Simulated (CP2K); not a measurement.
# AlH3Br− (SMILES [AlH3-][Br]) at PM6

Aim: the vertical electron affinity of AlH3Br− at PM6, from 2 runs. 

The results are computed with CP2K 2026.2.

3 further runs of the same task are left out: 1 that didn't finish, 2 set aside as unsound or not needed.

### 1 The structure to begin with

AlH3Br−: 5 atoms, total charge -1, spin state singlet. SMILES: `[AlH3-][Br]`. Geometry: a GFN2-xTB relaxation, a rough one for these elements and not checked as a minimum.

Bond lengths: Al1–Br2 2.304 Å, Al1–H3 1.604 Å, Al1–H4 1.604 Å, Al1–H5 1.604 Å. Angles: Br2–Al1–H3 106.9°, Br2–Al1–H4 106.9°, Br2–Al1–H5 106.9°, H3–Al1–H4 112.0°, H3–Al1–H5 111.9°, H4–Al1–H5 111.9°.

### 2 Energy and forces at PM6

Input file gas.inp:

```
&GLOBAL
    PROJECT gas
    RUN_TYPE ENERGY_FORCE
    PRINT_LEVEL MEDIUM
&END GLOBAL

&FORCE_EVAL
    METHOD QS
    &DFT
        CHARGE -1
        MULTIPLICITY 1
        &QS
            METHOD PM6
            EPS_DEFAULT 1.0E-10
            &SE
                &COULOMB
                    CUTOFF [angstrom] 50
                    RC_RANGE [angstrom] 0
                &END COULOMB
                &EXCHANGE
                    CUTOFF [angstrom] 50
                    RC_RANGE [angstrom] 0
                &END EXCHANGE
            &END SE
        &END QS
        &POISSON
            PERIODIC NONE
            POISSON_SOLVER ANALYTIC
        &END POISSON
        ! self-consistent field
        &SCF
            SCF_GUESS ATOMIC
            EPS_SCF 1.0E-06
            MAX_SCF 100
            ADDED_MOS 8
            &DIAGONALIZATION
                ALGORITHM STANDARD
            &END DIAGONALIZATION
            &MIXING
                METHOD DIRECT_P_MIXING
                ALPHA 0.4
            &END MIXING
        &END SCF
        &PRINT
            &MOMENTS
                PERIODIC F
                REFERENCE COM
                MAX_MOMENT 1
            &END MOMENTS
            &MO ON
                ENERGIES T
                OCCUPATION_NUMBERS T
                NDIGITS 6
                &EACH
                    QS_SCF 0
                &END EACH
                ADD_LAST NUMERIC
            &END MO
            &HIRSHFELD OFF
            &END HIRSHFELD
        &END PRINT
    &END DFT
    &SUBSYS
        ! vacuum box
        &CELL
            ABC [angstrom] 14.9 14.5 14.9
            PERIODIC NONE
        &END CELL
        &COORD
            UNIT bohr
            Al     0.2114415    -0.0029102    -0.2690781
            Br    -2.4842151     0.0386638     3.1507215
            H      0.2534123     2.8111188    -1.3950525
            H     -0.9137393    -2.0004830    -2.2516465
            H      2.9331006    -0.8463894     0.7650556
        &END COORD
        &TOPOLOGY
            &CENTER_COORDINATES
            &END CENTER_COORDINATES
        &END TOPOLOGY
    &END SUBSYS
    ! extra output
    &PRINT
        &FORCES ON
        &END FORCES
    &END PRINT
&END FORCE_EVAL
```

On the command line:

```console
$ OMP_NUM_THREADS=1 cp2k.psmp -i gas.inp > gas.out 2>&1
```

Log:

```text
CP2K| version string:                                       CP2K version 2026.2
[...]
 GLOBAL| Method name                                                        CP2K
[...]
 GLOBAL| Run type                                                   ENERGY_FORCE
[...]
                             - Atoms:                                          5
[...]
                             - Spherical basis functions:                     21
[...]
 Number of electrons:                                                         14
[...]
     1 P_Mix/Diag. 0.40E+00    0.0     0.60798722        -7.4249464382 -7.42E+00
[...]
    16 DIIS/Diag.  0.23E-06    0.0     0.00000062       -11.7666132777 -4.22E-12
  *** SCF run converged in    16 steps ***
  Core-core repulsion energy [eV]:                            278.43191561137013
  Core Hamiltonian energy [eV]:                              -513.45332593990190
  Two-electron integral energy [eV]:                         -170.32884052738342
  Electronic energy [eV]:                                    -598.61774620359370
  Total energy [eV]:                                         -320.18583059222351
  Atomic reference energy [eV]:                               320.14844356859084
  Heat of formation [kcal/mol]:                                -0.86216531508362
[...]
 SE_DIPOLE| Moment [Debye]          2.50181954      -0.03955130      -3.17109252
 SE_DIPOLE| Derivative [a.u.]       0.00000000       0.00000000       0.00000000
 ENERGY| Total FORCE_EVAL ( QS ) energy [hartree]            -11.766613277740017
 FORCES| Atomic forces [hartree/bohr]
 FORCES|   Atom     x               y               z               |f|
 FORCES|      1  2.55821508E-02 -3.99062305E-04 -3.23197339E-02   4.12210005E-02
 FORCES|      2 -1.94861741E-02  3.28089165E-04  2.47181098E-02   3.14770325E-02
 FORCES|      3 -1.01288586E-03 -5.86207822E-03  3.45212113E-03   6.87801127E-03
 FORCES|      4  1.44994525E-03  4.17578881E-03  5.18239913E-03   6.81152069E-03
 FORCES|      5 -6.53303607E-03  1.75726255E-03 -1.03289622E-03   6.84363986E-03
 FORCES| Sum     5.55111512E-17  5.55111512E-17  3.15719673E-16
 FORCES| Total atomic force                                       3.25333502E-16
[...]
```

Run time: 0.22 s. Hardware: 1 thread of Arm Neoverse V2, shared host.

### 3 Doublet [AlH3Br]2−, same level

Input file qs.inp:

```
&GLOBAL
  PROJECT_NAME qs
  RUN_TYPE ENERGY_FORCE
  PRINT_LEVEL MEDIUM
&END GLOBAL
&FORCE_EVAL
  METHOD QUICKSTEP
  &DFT
    CHARGE -2
    MULTIPLICITY 2
    SPIN_POLARIZED T
    ! Quickstep
    &QS
      METHOD PM6
      EPS_DEFAULT 1.0E-10
      &SE
        &COULOMB
          CUTOFF [angstrom] 50
          RC_RANGE [angstrom] 0
        &END COULOMB
        &EXCHANGE
          CUTOFF [angstrom] 50
          RC_RANGE [angstrom] 0
        &END EXCHANGE
      &END SE
    &END QS
    &POISSON
      PERIODIC NONE
      POISSON_SOLVER ANALYTIC
    &END POISSON
    ! SCF settings
    &SCF
      SCF_GUESS ATOMIC
      EPS_SCF 1.0E-06
      MAX_SCF 150
      &DIAGONALIZATION
        ALGORITHM STANDARD
      &END DIAGONALIZATION
      &MIXING
        METHOD DIRECT_P_MIXING
        ALPHA 0.4
      &END MIXING
    &END SCF
    ! extra output
    &PRINT
      &MOMENTS
        PERIODIC F
        REFERENCE COM
        MAX_MOMENT 1
      &END MOMENTS
      &MO ON
        ENERGIES T
        OCCUPATION_NUMBERS T
        NDIGITS 6
        &EACH
          QS_SCF 0
        &END EACH
        ADD_LAST NUMERIC
      &END MO
      &HIRSHFELD OFF
      &END HIRSHFELD
    &END PRINT
  &END DFT
  &SUBSYS
    &CELL
      ABC [angstrom] 14.9 14.5 14.9
      PERIODIC NONE
    &END CELL
    &COORD
      UNIT bohr
      Al     0.2114415    -0.0029102    -0.2690781
      Br    -2.4842151     0.0386638     3.1507215
      H      0.2534123     2.8111188    -1.3950525
      H     -0.9137393    -2.0004830    -2.2516465
      H      2.9331006    -0.8463894     0.7650556
    &END COORD
    &TOPOLOGY
      &CENTER_COORDINATES
      &END CENTER_COORDINATES
    &END TOPOLOGY
  &END SUBSYS
  &PRINT
    &FORCES ON
    &END FORCES
  &END PRINT
&END FORCE_EVAL
```

On the command line:

```console
$ OMP_NUM_THREADS=1 cp2k.psmp qs.inp > qs.out
```

Log:

```text
CP2K| version string:                                       CP2K version 2026.2
[...]
 GLOBAL| Method name                                                        CP2K
[...]
 GLOBAL| Run type                                                   ENERGY_FORCE
[...]
                             - Atoms:                                          5
[...]
                             - Spherical basis functions:                     21
[...]
 Number of electrons:                                                          8
[...]
     1 P_Mix/Diag. 0.40E+00    0.0     0.57315425        -4.8984467386 -4.90E+00
[...]
    24 DIIS/Diag.  0.14E-06    0.0     0.00000060       -11.5116299770 -4.32E-12
  *** SCF run converged in    24 steps ***
  Core-core repulsion energy [eV]:                            278.43191561137013
  Core Hamiltonian energy [eV]:                              -536.72702670639467
  Two-electron integral energy [eV]:                         -109.90454204884929
  Electronic energy [eV]:                                    -591.67929773081926
  Total energy [eV]:                                         -313.24738211944913
  Atomic reference energy [eV]:                               320.14844356859084
  Heat of formation [kcal/mol]:                               159.14227024761917
[...]
 SE_DIPOLE| Moment [Debye]          4.82213043      -0.07377709      -6.11476049
 SE_DIPOLE| Derivative [a.u.]       0.00000000       0.00000000       0.00000000
 ENERGY| Total FORCE_EVAL ( QS ) energy [hartree]            -11.511629977024855
 FORCES| Atomic forces [hartree/bohr]
 FORCES|   Atom     x               y               z               |f|
 FORCES|      1  5.30677789E-02 -7.82992982E-04 -6.71994688E-02   8.56304317E-02
 FORCES|      2 -6.68254454E-02  1.03793727E-03  8.47741909E-02   1.07950826E-01
 FORCES|      3  4.91434571E-03 -2.03075234E-03 -5.56318800E-03   7.69570072E-03
 FORCES|      4  5.73389193E-03  1.29344738E-03 -4.99931740E-03   7.71645626E-03
 FORCES|      5  3.10942888E-03  4.82360681E-04 -7.01221667E-03   7.68585730E-03
 FORCES| Sum     1.66533454E-16 -1.38777878E-17  6.59194921E-17
 FORCES| Total atomic force                                       1.79642321E-16
[...]
```

It took 0.24 s on 1 thread of Arm Neoverse V2, shared host.

### 4 Summary of results

Level: PM6.

```
                                                     quantity           value
                                singlet AlH3Br−: total energy    -11.76661 Eh
                                 singlet AlH3Br−: HOMO energy        -5.19 eV
                                 singlet AlH3Br−: LUMO energy         7.26 eV
                               singlet AlH3Br−: HOMO–LUMO gap        12.45 eV
   singlet AlH3Br−: heat of formation at this unrelaxed shape   -0.9 kcal/mol
                    singlet AlH3Br−: largest force on an atom      2.120 eV/Å
                             doublet [AlH3Br]2−: total energy    -11.51163 Eh
       doublet [AlH3Br]2−: HOMO energy (highest over α and β)         6.66 eV
doublet [AlH3Br]2−: heat of formation at this unrelaxed shape  159.1 kcal/mol
                 doublet [AlH3Br]2−: largest force on an atom      5.551 eV/Å
          vertical electron affinity (to the doublet dianion)       -6.938 eV
```

In words: The dianion lies 6.94 eV (669 kJ/mol) above the anion: the electron isn't bound at this level. The largest force (singlet AlH3Br−) is 2.12 eV/Å: the shape isn't a stationary point for this species at this level. The HOMO (doublet [AlH3Br]2−) lies at positive energy, 6.66 eV: the electron is unbound at this level or held by a compact basis; values depend on the basis.
